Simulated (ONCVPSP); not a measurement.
# How the fcfact shapes an ONCV potential for Zn

One potential is built and tested. Then the fcfact is changed, to learn what it costs or gains.

Program: ONCVPSP 4.0.1. Reference atom: LDA (Perdew-Wang 92), scalar-relativistic, spherical and spin-unpolarised. All values are calculated.

1 further run of the same task is left out (set aside as unsound or not needed).

## 1. The design

The settings as typed:

| Item | Value |
| --- | --- |
| element | zinc (Zn, Z = 30) |
| type | optimised norm-conserving Vanderbilt (ONCV) |
| frozen core | [Ne] |
| valence charge | 20 |
| reference configuration | 3s2 3p6 3d10 4s1 (charge +1) |
| partial waves | 3s+4s: rc 1.25 bohr, ncon 4, nbas 8, qcut 12.2 1/bohr, 3 projectors, debl 1.5 Ha; 3p: rc 0.80 bohr, ncon 3, nbas 7, qcut 20.9 1/bohr, 2 projectors, debl 1.7 Ha; 3d: rc 0.70 bohr, ncon 5, nbas 9, qcut 12 1/bohr, 1 projector |
| local potential | polynomial inside 0.45 bohr (lpopt 5, dvloc0 2 Ha) |
| core correction | Teter function, fcfact 5.8, rcfact 1.5 |

The outer shells as boxes (Hund's rule for the drawing; the calculation is spin-unpolarised):

```
[Ne] core
3s [↑↓]
3p [↑↓][↑↓][↑↓]
3d [↑↓][↑↓][↑↓][↑↓][↑↓]
4s [↑ ]
```

An earlier all-electron run gives the scale for the radii.

All-electron outer shells of the reference configuration (LDA (PZ), scalar-relativistic, ld1.x):

```tsv
shell	level (eV)	outermost node (bohr)	outermost maximum (bohr)
2p	-1013.07	–	0.15
3s	-138.38	0.28	0.59
3p	-93.02	0.25	0.59
3d	-20.12	–	0.56
4s	-14.35	0.85	1.99
4p	-8.00	0.92	2.52
```

## 2. Generation of the first potential

The input, Zn.dat:

```
# ATOM AND REFERENCE CONFIGURATION
# atsym  z   nc   nv     iexc    psfile
  Zn 30.00    3    4  -001012      upf
#
#   n    l    f
    1    0    2.00
    2    0    2.00
    2    1    6.00
    3    0    2.00
    3    1    6.00
    3    2   10.00
    4    0    1.00
#
# PSEUDOPOTENTIAL AND OPTIMIZATION
# lmax
    2
#
#   l,   rc,      ep,       ncon, nbas, qcut
    0    1.25    0.00    4    8   12.20
    1    0.80    0.00    3    7   20.90
    2    0.70    0.00    5    9   12.00
#
# LOCAL POTENTIAL
# lloc, lpopt,  rc(5),   dvloc0
    4    5    0.45    2.00
#
# VANDERBILT-KLEINMAN-BYLANDER PROJECTORs
# l, nproj, debl
    0    3    1.50
    1    2    1.70
    2    1    3.00
#
# MODEL CORE CHARGE
# icmod, fcfact, rcfact
    3    5.80    1.50
#
# LOG DERIVATIVE ANALYSIS
# epsh1, epsh2, depsh
   -7.00    5.00    0.04
#
# OUTPUT GRID
# rlmax, drl
    6.00    0.01
#
# TEST CONFIGURATIONS
# ncnf
    4
# nvcnf
#   n    l    f
    4
    3    0    2.00
    3    1    6.00
    3    2   10.00
    4    0    2.00
#
    4
    3    0    2.00
    3    1    6.00
    3    2   10.00
    4    0    0.00
#
    4
    3    0    2.00
    3    1    6.00
    3    2    9.00
    4    0    0.00
#
    4
    3    0    2.00
    3    1    5.00
    3    2   10.00
    4    0    2.00
#
```

On the command line:

```
$ oncvpsp.x < Zn.dat > Zn.out
```

What the program wrote to Zn.out (without the consistency checks and plot data):

```text
ONCVPSP  (Optimized Norm-Conservinng Vanderbilt PSeudopotential)
scalar-relativistic version 4.0.1

#   n    l    f        energy (Ha)
    1    0    2.00    -3.4974330E+02
    2    0    2.00    -4.2840990E+01
    2    1    6.00    -3.7229276E+01
    3    0    2.00    -5.0853462E+00
    3    1    6.00    -3.4186790E+00
    3    2   10.00    -7.3944773E-01
    4    0    1.00    -5.2704220E-01

Reference configufation results
  iterations    29
  all-electron total energy (Ha)   -1.79294594D+03

Begin loop to  construct optimized pseudo wave functions
and semi-local pseudopoentials for all angular momenta

   Wellstate for l =  0  n =  5
     eigenvalue =   0.9730
     asymptotic potential =   1.4730
     half-point radius =  2.9148

Calculating optimized projector #   1

 for l=   0

    Fraction of norm inside rc  0.969565
    Optimizing pswf for qcut=  12.19 a_B^-1,  ecut=  74.34 Ha
    Residual kinetic energy error=  2.07D-08 Ha

    Energy error per electron        Cutoff
         Ha          eV             Ha
         0.01000     0.27211       26.60
         0.00100     0.02721       40.53
         0.00010     0.00272       50.19
         0.00001     0.00027       57.76

Calculating optimized projector #   2

 for l=   0

    Fraction of norm inside rc  0.064751
    Optimizing pswf for qcut=  12.19 a_B^-1,  ecut=  74.34 Ha
    Residual kinetic energy error=  2.45D-08 Ha

    Energy error per electron        Cutoff
         Ha          eV             Ha
         0.01000     0.27211       11.34
         0.00100     0.02721       35.85
         0.00010     0.00272       48.15
         0.00001     0.00027       57.48

Calculating optimized projector #   3

 for l=   0

    Fraction of norm inside rc  0.061790
    Optimizing pswf for qcut=  12.19 a_B^-1,  ecut=  74.34 Ha
    Residual kinetic energy error=  4.39D-08 Ha

    Energy error per electron        Cutoff
         Ha          eV             Ha
         0.01000     0.27211       12.02
         0.00100     0.02721       37.56
         0.00010     0.00272       50.00
         0.00001     0.00027       59.30

WARNING wellstate: negative energy specified for n= 4 l=  1
WARNING scattering state with energy  0.25000000
WARNING will be used for the first projector

   Wellstate for l =  1  n =  5
     eigenvalue =   0.2500
     asymptotic potential =   0.7500
     half-point radius =  6.0117

Calculating optimized projector #   1

 for l=   1

    Fraction of norm inside rc  0.668256
    Optimizing pswf for qcut=  20.88 a_B^-1,  ecut= 217.91 Ha
    Residual kinetic energy error=  1.80D-08 Ha

    Energy error per electron        Cutoff
         Ha          eV             Ha
         0.01000     0.27211       86.62
         0.00100     0.02721      123.27
         0.00010     0.00272      150.83
         0.00001     0.00027      172.85

Calculating optimized projector #   2

 for l=   1

    Fraction of norm inside rc  0.015835
    Optimizing pswf for qcut=  20.88 a_B^-1,  ecut= 217.91 Ha
    Residual kinetic energy error=  5.71D-10 Ha

    Energy error per electron        Cutoff
         Ha          eV             Ha
         0.01000     0.27211       24.52
         0.00100     0.02721       66.15
         0.00010     0.00272      111.70
         0.00001     0.00027      141.76

Calculating optimized projector #   1

 for l=   2

    Fraction of norm inside rc  0.431685
    Optimizing pswf for qcut=  12.00 a_B^-1,  ecut=  71.95 Ha
    Residual kinetic energy error=  2.63D-01 Ha

    Energy error per electron        Cutoff
         Ha          eV             Ha
         0.01000     0.27211      503.58
         0.00100     0.02721      600.85
         0.00010     0.00272      658.41
         0.00001     0.00027      806.89

Construct Vanderbilt / Kleinmman-Bylander projectors

B matrix Hermiticity error, ll=   0
   1   2    6.3156E-04
   1   3   -7.7136E-04
   2   3    6.2405E-05

  Orthonormal projector coefficients  4.4803E+01  7.7209E+00  9.2443E-01

B matrix Hermiticity error, ll=   1
   1   2   -3.5297E-04

  Orthonormal projector coefficients  2.7926E+01  2.3125E+00

Model core correction analysis
  based on d2Exc/dn_idn_j

d2excae - all-electron derivatives

   -4.188837D-02   -3.934751D-02   -3.014370D-02   -2.639585D-03
   -3.934761D-02   -3.796573D-02   -2.958407D-02   -3.200377D-03
   -3.014394D-02   -2.958422D-02   -2.733719D-02   -8.214173D-03
   -2.639544D-03   -3.200205D-03   -8.210634D-03   -4.288678D-02

d2excps - pseudofunction derivatives with no core correction

   -4.831969D-02   -4.145646D-02   -3.431930D-02   -3.238291D-03
   -4.145674D-02   -4.056114D-02   -3.364777D-02   -3.318289D-03
   -3.431963D-02   -3.364792D-02   -3.037847D-02   -8.455392D-03
   -3.238410D-03   -3.318119D-03   -8.451858D-03   -4.292855D-02

rms 2nd derivative error    2.904800E-03

rmatch, rhocmatch    0.3303  100.0122

Teter function model core charge with specified parameters

d2excps - pseudofunction derivatives with core correction

   -3.745822D-02   -3.648021D-02   -2.987742D-02   -2.465281D-03
   -3.648016D-02   -3.725769D-02   -3.058632D-02   -2.982768D-03
   -2.987752D-02   -3.058646D-02   -2.749360D-02   -8.155960D-03
   -2.465226D-03   -2.982589D-03   -8.152419D-03   -4.287302D-02

rms 2nd derivative error    1.559425E-03

Pseudoatom total energy -227.092853

Diagnostic tests using Vanderbilt-Kleinman-Bylander pseudopotentials
  1 or more projectors used as specified by nproj input data

   l    rcore       rmatch      e in        delta e   norm test  slope test

   0   1.2538875   1.2919582  -5.0853462   0.0000084   1.0002693   1.0002418
   0   1.2538875   1.2919582  -0.5270422   0.0000068   1.0000439   1.0000352
   0   1.2538875   1.2919582   0.9729578   0.0000582   1.0002938   1.0002938

   1   0.8005897   0.8248974  -3.4186790  -0.0000694   1.0002366   1.0003078
   1   0.8005897   0.8248974   0.2500000   0.0000598   1.0005647   1.0005647

   2   0.7018664   0.7231765  -0.7394477   0.0000748   1.0000246   1.0000086

 Testing for bound ghosts
   n   l    E NL Schr. Eq   E Basis Diag.   E Cutoff

   1   0       -5.085338       -5.085334    223.23
   2   0       -0.527035       -0.427081    223.23

   2   1       -3.418748       -3.415809    346.56

   3   2       -0.739373       -0.650063    697.63

 Testing for highly-localized positive-energy ghosts
       l    <radius>/rc     E Basis Diag.   E Cutoff

       0        0.502483       20.515149    223.23  WARNING - GHOST(+)

Test configuration 0

   n   l     f        eae           eps        diff
   1   0  2.0000 -349.74329990
   2   0  2.0000  -42.84098997
   2   1  6.0000  -37.22927650
   3   0  2.0000   -5.08534615   -5.08533773    8.42D-06
   3   1  6.0000   -3.41867902   -3.41874846   -6.94D-05
   3   2 10.0000   -0.73944773   -0.73937293    7.48D-05
   4   0  1.0000   -0.52704220   -0.52703542    6.78D-06

    Total energies and differences
      AE_ref= -1.79294594D+03  AE_tst= -1.79294594D+03  dif=  0.00D+00
      PS_ref= -2.27092853D+02  PS_tst= -2.27092853D+02  dif= -8.53D-13
      PSP excitation error=  8.53D-13

Test configuration 1

   n   l     f        eae           eps        diff
   1   0  2.0000 -349.38344836
   2   0  2.0000  -42.48855167
   2   1  6.0000  -36.87619621
   3   0  2.0000   -4.72695777   -4.72732376   -3.66D-04
   3   1  6.0000   -3.05987436   -3.06017473   -3.00D-04
   3   2 10.0000   -0.38309772   -0.38296487    1.33D-04
   4   0  2.0000   -0.22856357   -0.22858047   -1.69D-05

    Total energies and differences
      AE_ref= -1.79294594D+03  AE_tst= -1.79332020D+03  dif= -3.74D-01
      PS_ref= -2.27092853D+02  PS_tst= -2.27467159D+02  dif= -3.74D-01
      PSP excitation error=  4.61D-05

Test configuration 2

   n   l     f        eae           eps        diff
   1   0  2.0000 -350.15965261
   2   0  2.0000  -43.24567287
   2   1  6.0000  -37.63496647
   3   0  2.0000   -5.49784886   -5.49737814    4.71D-04
   3   1  6.0000   -3.83154102   -3.83126523    2.76D-04
   3   2 10.0000   -1.14754769   -1.14757243   -2.47D-05

    Total energies and differences
      AE_ref= -1.79294594D+03  AE_tst= -1.79225640D+03  dif=  6.90D-01
      PS_ref= -2.27092853D+02  PS_tst= -2.26403287D+02  dif=  6.90D-01
      PSP excitation error= -3.21D-05

Test configuration 3

   n   l     f        eae           eps        diff
   1   0  2.0000 -350.95085343
   2   0  2.0000  -44.05598746
   2   1  6.0000  -38.44329556
   3   0  2.0000   -6.26701871   -6.26962562   -2.61D-03
   3   1  6.0000   -4.59331638   -4.59392597   -6.10D-04
   3   2  9.0000   -1.87682394   -1.87687236   -4.84D-05

    Total energies and differences
      AE_ref= -1.79294594D+03  AE_tst= -1.79075350D+03  dif=  2.19D+00
      PS_ref= -2.27092853D+02  PS_tst= -2.24900191D+02  dif=  2.19D+00
      PSP excitation error= -2.20D-04

Test configuration 4

   n   l     f        eae           eps        diff
   1   0  2.0000 -350.23216214
   2   0  2.0000  -43.21267843
   2   1  6.0000  -37.61503455
   3   0  2.0000   -5.39558719   -5.39433445    1.25D-03
   3   1  5.0000   -3.72204196   -3.71907634    2.97D-03
   3   2 10.0000   -1.00726046   -1.00791706   -6.57D-04
   4   0  2.0000   -0.59884020   -0.59863991    2.00D-04

    Total energies and differences
      AE_ref= -1.79294594D+03  AE_tst= -1.78994222D+03  dif=  3.00D+00
      PS_ref= -2.27092853D+02  PS_tst= -2.24089200D+02  dif=  3.00D+00
      PSP excitation error=  6.25D-05
```

It took 5.3 s on 1 thread, shared host.

The projector energies used in the p channel were -3.419, 0.250 Ha; the program set a typed value aside.

All-electron and pseudo partial waves u(r) = r·R(r), from the program's wave files:

```
r (bohr)   3d AE   3d PS
   0.062  0.0411  0.0054
   0.125  0.1956  0.0612
   0.188  0.4067  0.2186
   0.250  0.6106  0.4346
   0.312  0.7793  0.6732
   0.375  0.9046  0.9298
   0.438  0.9847  1.0962
   0.500  1.0261  1.1054
   0.562  1.0386  1.0585
   0.625  1.0296  1.0305
   0.688  1.0054  1.0053
   0.750  0.9718  0.9718
   0.812  0.9324  0.9323
   0.875  0.8888  0.8888
   0.938  0.8438  0.8438
   1.000  0.7993  0.7993
   1.062  0.7554  0.7554
   1.125  0.7121  0.7121
   1.188  0.6704  0.6704
   1.250  0.6310  0.6311
   1.312  0.5936  0.5936
   1.375  0.5575  0.5575
   1.438  0.5234  0.5234
   1.500  0.4916  0.4917
   1.562  0.4617  0.4618
   1.625  0.4331  0.4331
```

Densities times 4π (e/bohr³); a dash where the program caps the true core:

```
r (bohr)  pseudo valence  true core  model core
   0.062           21.03          –         552
   0.188           44.35          –       365.6
   0.312           92.66        139       156.9
   0.438           113.7      13.87       38.68
   0.562           75.81      1.322        4.53
   0.688           46.34     0.1188     0.08444
   0.812           26.87    0.01105     0.01179
   0.938           15.02   0.000999    0.001353
   1.062           8.517  9.516e-05   0.0005024
   1.188           4.913  8.931e-06   8.602e-05
   1.312           2.967  8.643e-07    5.06e-05
   1.438           1.855      1e-07   1.016e-05
   1.562           1.218          0           0
```

## 3. Transferability, from the output's test configurations

The tests as a table, with energies relative to 3s2 3p6 3d10 4s1.

```csv
valence configuration,charge,ΔE all-electron (eV),error AE − PS (meV)
3s2 3p6 3d10 4s2,0,-10.184,+1.3
3s2 3p6 3d10 4s0,+2,18.763,-0.9
3s2 3p6 3d9 4s0,+3,59.659,-6.0
3s2 3p5 3d10 4s2,+1,81.735,+1.7
```

## 4. Logarithmic derivatives

Taken from the files of the generation run. The phase is arctan(r·R′/R) of the radial function R, unwrapped, with energies in Ha. A pole is an energy at which the radial function vanishes at the test radius. The pseudo phase is shifted by a multiple of π to meet the all-electron one at the reference energy. Levels narrower than the energy grid can be missing from the poles. The last column is the largest difference on the grid between −0.5 and +0.5 Ha.

```tsv
channel	radius (bohr)	reference (Ha)	poles AE	poles PS	window around the reference with phases within 0.05 rad (Ha)	largest difference near zero (rad)
s	1.27	-0.53	-4.65	-4.65	the whole range	0.000
p	0.81	-3.42	2.02	2.02	the whole range	0.000
d	0.71	-0.74	none	none	the whole range	0.001
```

Phases (rad) along the scan:

```
E (Ha)    d AE    d PS    p AE    p PS
 -6.96   0.782   0.788   0.159   0.159
 -6.32   0.693   0.700  -0.133  -0.133
 -5.68   0.581   0.588  -0.433  -0.433
 -5.04   0.439   0.446  -0.697  -0.697
 -4.40   0.261   0.269  -0.903  -0.903
 -3.76   0.048   0.054  -1.058  -1.058
 -3.12  -0.191  -0.186  -1.174  -1.174
 -2.48  -0.431  -0.429  -1.263  -1.263
 -1.84  -0.650  -0.649  -1.333  -1.333
 -1.20  -0.833  -0.833  -1.390  -1.390
 -0.56  -0.980  -0.980  -1.437  -1.437
  0.08  -1.098  -1.097  -1.476  -1.476
  0.72  -1.192  -1.190  -1.511  -1.511
  1.36  -1.268  -1.266  -1.542  -1.542
  2.00  -1.331  -1.328  -1.570  -1.570
  2.64  -1.384  -1.380  -1.596  -1.596
  3.28  -1.430  -1.424  -1.621  -1.621
  3.92  -1.470  -1.462  -1.644  -1.644
  4.56  -1.505  -1.496  -1.667  -1.667
```

## 5. Convergence and ghost test

From the same output: the cutoffs (Ha) at which the residual kinetic energy of the hardest occupied pseudo-wave falls to 1 and 0.1 mHa per electron are 601 Ha and 658 Ha.

The program's own ghost test: no bound ghost flagged; GHOST(+) flagged for s at 558.2 eV.

Cutoff (Ha) at which the first wave of each channel reaches a given error (Ha per electron):

```
  error     s      p      d
1.0e-02  26.6   86.6  503.6
3.2e-03  34.5  106.6  563.4
1.0e-03  40.5  123.3  600.8
3.2e-04  45.6  138.1  631.1
1.0e-04  50.2  150.8  658.4
3.2e-05  54.2  163.1  692.6
1.0e-05  57.8  172.8  806.9
```

(Continued in part 2 of 2.)
